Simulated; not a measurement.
What does this script print? It uses an electronic-structure code, Python API.

`bend_h3inns.py`:
```python
'''Bending curve of H3InNS.'''

import dft as az
from ase import Atoms

config = {
    'basis_set': 'def2-SVP',
    'xc': 'cam_b3lyp',
    'force_tol': 0.02,
}

atoms = Atoms(['N', 'In', 'S', 'H', 'H', 'H'], positions=[
    (0.2282, -0.5607, -1.4584),
    (-0.7181, 1.3001, -0.1814),
    (-0.0519, 1.1225, 1.713),
    (-0.5601, -0.8979, -0.9503),
    (1.0366, -0.7638, -0.9383),
    (0.1075, -0.2641, 1.7692),
])

# relax first, so that the scan starts from a minimum
first = (
    az.Crystal.molecule_from_ase(atoms).calculation()
    .basis(gaussian=config['basis_set'])
    .functional(config['xc'])
    .spin('collinear', total=1)
    .relax(force_tolerance=config['force_tol'], max_steps=80)
)
atoms.positions = first.run(threads=1, pin='off').report['positions_ang']

rows = []
for angle in [90, 100, 110, 120, 135, 150, 165, 179]:
    bent = atoms.copy()
    bent.set_angle(1, 2, 5, angle, indices=[5])
    model = (
        az.Crystal.molecule_from_ase(bent).calculation()
        .basis(gaussian=config['basis_set'])
        .functional(config['xc'])
        .spin('collinear', total=1)
    )
    rows.append((angle, model.run(threads=1, pin='off').report['free_energy_ev']))
floor = min(e for _, e in rows)
for angle, e in rows:
    print(f'angle In1-S2-H5 = {angle:3d} deg   {1000 * (e - floor):9.1f} meV')
```

```console
$ python bend_h3inns.py
angle In1-S2-H5 =  90 deg         0.0 meV
angle In1-S2-H5 = 100 deg        22.4 meV
angle In1-S2-H5 = 110 deg       107.5 meV
angle In1-S2-H5 = 120 deg       248.9 meV
angle In1-S2-H5 = 135 deg       545.5 meV
angle In1-S2-H5 = 150 deg       888.9 meV
angle In1-S2-H5 = 165 deg      1156.0 meV
angle In1-S2-H5 = 179 deg      1202.3 meV
```

What to keep in mind:
- The scan is rigid, and the energies are electronic, in a modest basis. The zero is the lowest point of the grid, which needn't be the minimum.
- def2 sets replace the cores of elements past krypton by effective core potentials.
- Timing: 2.8 min on 1 thread of Arm Neoverse V1, on a shared host, peak memory 0.3 GiB.
